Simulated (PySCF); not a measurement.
# CASSCF(3,3)/def2-SVP (max memory mb 1860) run of AlHSBr (SMILES [SH][Al][Br])

What is the vertical ionisation energy of AlHSBr at CASSCF(3,3)/def2-SVP (max memory mb 1860)? Input form: a Python script.

The results are computed with PySCF 2.14.0.

### Step 1. The molecule

AlHSBr has 4 atoms, charge 0, and is taken as a doublet. As SMILES, `[SH][Al][Br]`. The coordinates come from a PBE0-D4/def2-TZVP relaxation.

Bond lengths: S1–Al2 2.193 Å, Al2–Br3 2.270 Å, S1–H4 1.345 Å. Angles: S1–Al2–Br3 115.4°, Al2–S1–H4 93.0°.

### Step 2. A single-point energy at CASSCF(3,3)/def2-SVP (max memory mb 1860)

The input, input.xyz:

```xyz
4
AlBrHS
S      0.335000     1.032000    -0.766800
Al    -0.343200    -0.500000     0.648800
Br     0.369500    -2.610800     0.213000
H     -0.305700     2.018500    -0.115400
```

The input, run.py:

```python
import numpy
from pyscf import gto, scf, mp, mcscf

system = gto.M(
    atom='input.xyz',
    charge=0,
    max_memory=1860,
    basis='def2-svp',
    verbose=3,
    spin=1,
)

mf = system.ROHF()
mf.conv_tol = 1e-10
mf.kernel()
if not mf.converged:
    mf = mf.newton().run(mf.mo_coeff, mf.mo_occ)

pt = mp.MP2(scf.addons.convert_to_uhf(mf)).run()
noons, natorbs = mcscf.addons.make_natural_orbitals(pt)
print('natural occupations', numpy.round(noons[:40], 4))
cas = mcscf.CASSCF(mf, 3, 3)
cas.fix_spin_(ss=0.75)
cas.natorb = True
cas.kernel(natorbs)
energy = cas.e_tot
print('Final energy', energy)
```

On the command line:

```
OMP_NUM_THREADS=1 python run.py
```

Output:

```text
converged SCF energy = -3212.02126677739
E(UMP2) = -3212.47328973543  E_corr = -0.45202295803925
E(SCS-UMP2) = -3212.44750404242  E_corr = -0.42623726503617
natural occupations [2.     2.     2.     2.     2.     2.     2.     1.9999 1.9998 1.9997
 1.9997 1.9997 1.9996 1.9994 1.9994 1.9994 1.9994 1.9994 1.9993 1.9961
 1.9961 1.9961 1.9961 1.9961 1.9881 1.984  1.9661 1.9649 1.9638 1.9623
 1.9622 1.9586 0.9968 0.0245 0.0233 0.0232 0.0198 0.0161 0.016  0.0153]
CASSCF energy = -3212.03085443681
CASCI E = -3212.03085443681  E(CI) = -2.16650171341280  S^2 = 0.7500000
Final energy -3212.030854436812
```

It took 17 s on 1 thread of Arm Neoverse V2, shared host; peak memory 0.26 GiB.

### Step 3. The singlet cation

The input, calc.py:

```python
import numpy
from pyscf import gto, scf, mp, mcscf

mol = gto.M(
    atom=[
    ('S', (0.335000, 1.032000, -0.766800)),
    ('Al', (-0.343200, -0.500000, 0.648800)),
    ('Br', (0.369500, -2.610800, 0.213000)),
    ('H', (-0.305700, 2.018500, -0.115400)),
],
    basis='def2-svp',
    verbose=3,
    charge=1,
    max_memory=1860,
)

hf = scf.RHF(mol)
hf.conv_tol = 1e-10
hf.kernel()
if not hf.converged:
    hf = hf.newton().run(hf.mo_coeff, hf.mo_occ)

pt = mp.MP2(scf.addons.convert_to_uhf(hf)).run()
noons, natorbs = mcscf.addons.make_natural_orbitals(pt)
print('natural occupations', numpy.round(noons[:40], 4))
cas = mcscf.CASSCF(hf, 3, 2)
cas.fix_spin_(ss=0.0)
cas.natorb = True
cas.kernel(natorbs)
e_tot = cas.e_tot
print('Final energy', e_tot)
```

On the command line:

```
OMP_NUM_THREADS=1 python calc.py
```

Output:

```text
converged SCF energy = -3211.7202076698
E(UMP2) = -3212.1793875996  E_corr = -0.459179929802009
E(SCS-UMP2) = -3212.15503300895  E_corr = -0.43482533914853
natural occupations [2.     2.     2.     2.     2.     2.     2.     1.9999 1.9998 1.9997
 1.9997 1.9997 1.9997 1.9994 1.9994 1.9994 1.9994 1.9994 1.9993 1.9961
 1.9961 1.9961 1.9961 1.9961 1.9868 1.9827 1.9636 1.9625 1.9611 1.9589
 1.9528 1.9452 0.0429 0.0276 0.0253 0.0226 0.0211 0.0167 0.015  0.0148]
CASSCF energy = -3211.73837193493
CASCI E = -3211.73837193493  E(CI) = -1.76485048042923  S^2 = 0.0000000
Final energy -3211.738371934929
```

It took 7.5 s on 1 thread of Arm Neoverse V2, shared host; peak memory 0.26 GiB.

### Step 4. Summary of results

Level: CASSCF(3,3)/def2-SVP (max memory mb 1860).

| quantity | value |
| --- | --- |
| doublet AlHSBr: total energy | -3212.03085 Eh |
| doublet AlHSBr: dipole moment (Hartree–Fock density) | 2.78 D |
| singlet cation: total energy | -3211.73837 Eh |
| singlet cation: HOMO energy (Hartree–Fock orbitals) | -16.13 eV |
| singlet cation: LUMO energy (Hartree–Fock orbitals) | -7.50 eV |
| singlet cation: HOMO–LUMO gap (Hartree–Fock orbitals) | 8.63 eV |
| vertical ionisation energy (to the singlet cation) | 7.959 eV |

What this shows: Removing an electron at fixed nuclei costs 7.96 eV (768 kJ/mol). Only the singlet of the ionised species was computed; a triplet could lie lower. Mulliken charges (doublet AlHSBr) of the mean-field density run from -0.40 on Br3 to +0.67 on Al2. Mulliken charges (singlet cation) of the mean-field density run from -0.14 on Br3 to +1.10 on Al2; they depend strongly on the basis.
